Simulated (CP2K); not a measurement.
# CHAlClN (SMILES N#[C][AlH][Cl]) at PM6

Aim: the vertical ionisation energy of CHAlClN at PM6, from 2 runs. 

The calculation is run with CP2K 2026.2.

4 further runs of the same task are left out: 4 set aside as unsound or not needed.

## 1. The structure to begin with

CHAlClN: 5 atoms, total charge 0, spin state singlet. SMILES: `N#[C][AlH][Cl]`. Geometry: a GFN2-xTB relaxation, a rough one for these elements and not checked as a minimum.

Bond lengths: N1–C2 1.152 Å, C2–Al3 1.974 Å, Al3–Cl4 2.011 Å, Al3–H5 1.528 Å. Angles: N1–C2–Al3 179.1°, C2–Al3–Cl4 121.5°, C2–Al3–H5 114.4°, Cl4–Al3–H5 124.1°.

## 2. Energy and forces at PM6

molecule.xyz

```xyz
5

N      1.502400    -1.354420     1.371020
C      0.804270    -0.697680     0.732070
Al    -0.367410     0.442540    -0.374330
Cl    -2.085480    -0.257870    -1.150990
H      0.146220     1.867430    -0.577770
```

molecule.inp

```
&GLOBAL
   PROJECT_NAME molecule
   RUN_TYPE ENERGY_FORCE
   PRINT_LEVEL MEDIUM
&END

&FORCE_EVAL
   METHOD Quickstep
   &DFT
      &QS
         METHOD PM6
         EPS_DEFAULT 1.0E-10
         &SE
            &COULOMB
               CUTOFF [angstrom] 50
               RC_RANGE [angstrom] 0
            &END
            &EXCHANGE
               CUTOFF [angstrom] 50
               RC_RANGE [angstrom] 0
            &END
         &END
      &END
      &POISSON
         PERIODIC NONE
         POISSON_SOLVER ANALYTIC
      &END
      &SCF
         SCF_GUESS ATOMIC
         EPS_SCF 1.0E-06
         MAX_SCF 40
         &OT
            MINIMIZER CG
            PRECONDITIONER FULL_SINGLE_INVERSE
         &END
         &OUTER_SCF
            EPS_SCF 1.0E-06
            MAX_SCF 10
         &END
      &END
      &PRINT
         &MOMENTS
            PERIODIC F
            REFERENCE COM
            MAX_MOMENT 1
         &END
         &MO_CUBES
            NLUMO 1
            NHOMO -1
            WRITE_CUBE F
         &END
         &HIRSHFELD OFF
         &END
      &END
   &END
   &SUBSYS
      &CELL
         ABC 15.6 15.2 14.5
         PERIODIC NONE
      &END
      &TOPOLOGY
         COORD_FILE_NAME molecule.xyz
         COORD_FILE_FORMAT XYZ
         &CENTER_COORDINATES
         &END
      &END
   &END
   &PRINT
      &FORCES ON
      &END
   &END
&END
```

Launch:

```
$ OMP_NUM_THREADS=1 cp2k.psmp -i molecule.inp -o molecule.out
```

Standard output:

```text
CP2K| version string:                                       CP2K version 2026.2
[...]
 GLOBAL| Method name                                                        CP2K
[...]
 GLOBAL| Run type                                                   ENERGY_FORCE
[...]
                             - Atoms:                                          5
[...]
                             - Spherical basis functions:                     27
[...]
 Number of electrons:                                                         20
[...]
     1 OT CG       0.80E-01    0.0     0.27456725       -19.7731926775 -1.98E+01
[...]
     4 OT CG       0.28E+00    0.0     0.00000052       -22.8179836834 -7.71E-11
  *** SCF run converged in     4 steps ***
  Core-core repulsion energy [eV]:                            757.41385525707994
  Core Hamiltonian energy [eV]:                              -994.36785529848521
  Two-electron integral energy [eV]:                         -767.90982560129919
  Electronic energy [eV]:                                   -1378.32276809913469
  Total energy [eV]:                                         -620.90891284205486
  Atomic reference energy [eV]:                               621.64551211240632
  Heat of formation [kcal/mol]:                                16.98638405270923
[...]
 SE_DIPOLE| Moment [Debye]          1.29992249      -2.68970291       1.72098704
 SE_DIPOLE| Derivative [a.u.]       0.00000000       0.00000000       0.00000000
 *** WARNING in qs_scf_post_se.F:140 :: Printing of MO cube files not ***
 *** implemented for Semi-Empirical method.                           ***
 ENERGY| Total FORCE_EVAL ( QS ) energy [hartree]            -22.817983683426476
 FORCES| Atomic forces [hartree/bohr]
 FORCES|   Atom     x               y               z               |f|
 FORCES|      1 -7.04114632E-03  7.34334755E-03 -6.35042644E-03   1.19929317E-02
 FORCES|      2 -1.07367476E-02  2.70427057E-03 -8.04517507E-03   1.36863315E-02
 FORCES|      3  3.70792586E-02 -1.01541272E-02  2.59698034E-02   4.63940557E-02
 FORCES|      4 -2.25293084E-02 -1.26899646E-02 -8.92501670E-03   2.73543573E-02
 FORCES|      5  3.22794377E-03  1.27964737E-02 -2.64918522E-03   1.34605922E-02
 FORCES| Sum     2.01227923E-16 -2.35922393E-16  3.33066907E-16
 FORCES| Total atomic force                                       4.55066608E-16
[...]
```

It took 0.68 s on 1 thread of Arm Neoverse V1, shared host.

## 3. The doublet cation at the same level

molecule.xyz is that of step 2.

calc.inp

```
&GLOBAL
  PROJECT calc
  RUN_TYPE ENERGY_FORCE
  PRINT_LEVEL MEDIUM
&END GLOBAL

&FORCE_EVAL
  METHOD Quickstep
  &DFT
    CHARGE 1
    MULTIPLICITY 2
    UKS T
    &QS
      METHOD PM6
      EPS_DEFAULT 1.0E-10
      &SE
        &COULOMB
          CUTOFF [angstrom] 50
          RC_RANGE [angstrom] 0
        &END COULOMB
        &EXCHANGE
          CUTOFF [angstrom] 50
          RC_RANGE [angstrom] 0
        &END EXCHANGE
      &END SE
    &END QS
    &POISSON
      PERIODIC NONE
      POISSON_SOLVER ANALYTIC
    &END POISSON
    &SCF
      SCF_GUESS ATOMIC
      EPS_SCF 1.0E-06
      MAX_SCF 100
      ADDED_MOS 4
      &DIAGONALIZATION
        ALGORITHM STANDARD
      &END DIAGONALIZATION
      &MIXING
        METHOD DIRECT_P_MIXING
        ALPHA 0.4
      &END MIXING
    &END SCF
    &PRINT
      &MOMENTS
        PERIODIC F
        REFERENCE COM
        MAX_MOMENT 1
      &END MOMENTS
      &MO ON
        ENERGIES T
        OCCUPATION_NUMBERS T
        NDIGITS 6
        &EACH
          QS_SCF 0
        &END EACH
        ADD_LAST NUMERIC
      &END MO
      &HIRSHFELD OFF
      &END HIRSHFELD
    &END PRINT
  &END DFT
  &SUBSYS
    &CELL
      ABC 15.6 15.2 14.5
      PERIODIC NONE
    &END CELL
    &TOPOLOGY
      COORD_FILE_NAME molecule.xyz
      COORD_FILE_FORMAT XYZ
      &CENTER_COORDINATES
      &END CENTER_COORDINATES
    &END TOPOLOGY
  &END SUBSYS
  &PRINT
    &FORCES ON
    &END FORCES
  &END PRINT
&END FORCE_EVAL
```

Launch:

```
$ OMP_NUM_THREADS=1 cp2k.psmp -i calc.inp -o calc.out
```

Standard output:

```text
CP2K| version string:                                       CP2K version 2026.2
[...]
 GLOBAL| Method name                                                        CP2K
[...]
 GLOBAL| Run type                                                   ENERGY_FORCE
[...]
                             - Atoms:                                          5
[...]
                             - Spherical basis functions:                     27
[...]
 Number of electrons:                                                         10
[...]
     1 P_Mix/Diag. 0.40E+00    0.0     0.36167586       -19.8138168948 -1.98E+01
[...]
    32 DIIS/Diag.  0.40E-06    0.0     0.00000097       -22.4053572997 -4.38E-12
  *** SCF run converged in    32 steps ***
  Core-core repulsion energy [eV]:                            757.41385525707994
  Core Hamiltonian energy [eV]:                              -949.92805847067621
  Two-electron integral energy [eV]:                         -834.33314942436812
  Electronic energy [eV]:                                   -1367.09463318286021
  Total energy [eV]:                                         -609.68077792578038
  Atomic reference energy [eV]:                               621.64551211240632
  Heat of formation [kcal/mol]:                               275.91334686720688
[...]
 SE_DIPOLE| Moment [Debye]         -5.08338471       0.01981370      -3.03645966
 SE_DIPOLE| Derivative [a.u.]       0.00000000       0.00000000       0.00000000
 ENERGY| Total FORCE_EVAL ( QS ) energy [hartree]            -22.405357299714694
 FORCES| Atomic forces [hartree/bohr]
 FORCES|   Atom     x               y               z               |f|
 FORCES|      1 -3.89298724E-02  3.63539315E-02 -3.53820084E-02   6.39455223E-02
 FORCES|      2  5.20557748E-02 -5.34193001E-02  4.92253470E-02   8.93675562E-02
 FORCES|      3 -2.24619177E-02  1.53955337E-02 -1.88462829E-02   3.31171041E-02
 FORCES|      4 -3.24478513E-03 -1.10036371E-02  2.00716742E-03   1.16463463E-02
 FORCES|      5  1.25808004E-02  1.26734720E-02  2.99577687E-03   1.81071287E-02
 FORCES| Sum    -2.77555756E-17  6.93889390E-17  1.59594560E-16
 FORCES| Total atomic force                                       1.76226049E-16
[...]
```

It took 0.32 s on 1 thread of Arm Neoverse V1, shared host.

## 4. Summary of results

Level: PM6.

```
                                                  quantity           value
                             singlet CHAlClN: total energy    -22.81798 Eh
                            singlet CHAlClN: dipole moment          3.45 D
singlet CHAlClN: heat of formation at this unrelaxed shape   17.0 kcal/mol
                 singlet CHAlClN: largest force on an atom      2.386 eV/Å
                              doublet cation: total energy    -22.40536 Eh
        doublet cation: HOMO energy (highest over α and β)       -15.93 eV
         doublet cation: LUMO energy (lowest over α and β)       -10.78 eV
 doublet cation: heat of formation at this unrelaxed shape  275.9 kcal/mol
                  doublet cation: largest force on an atom      4.595 eV/Å
        vertical ionisation energy (to the doublet cation)       11.228 eV
```

**Reading.** The vertical ionisation energy comes to 11.23 eV (1083 kJ/mol). The largest force (singlet CHAlClN) is 2.39 eV/Å: the shape isn't a stationary point for this species at this level.
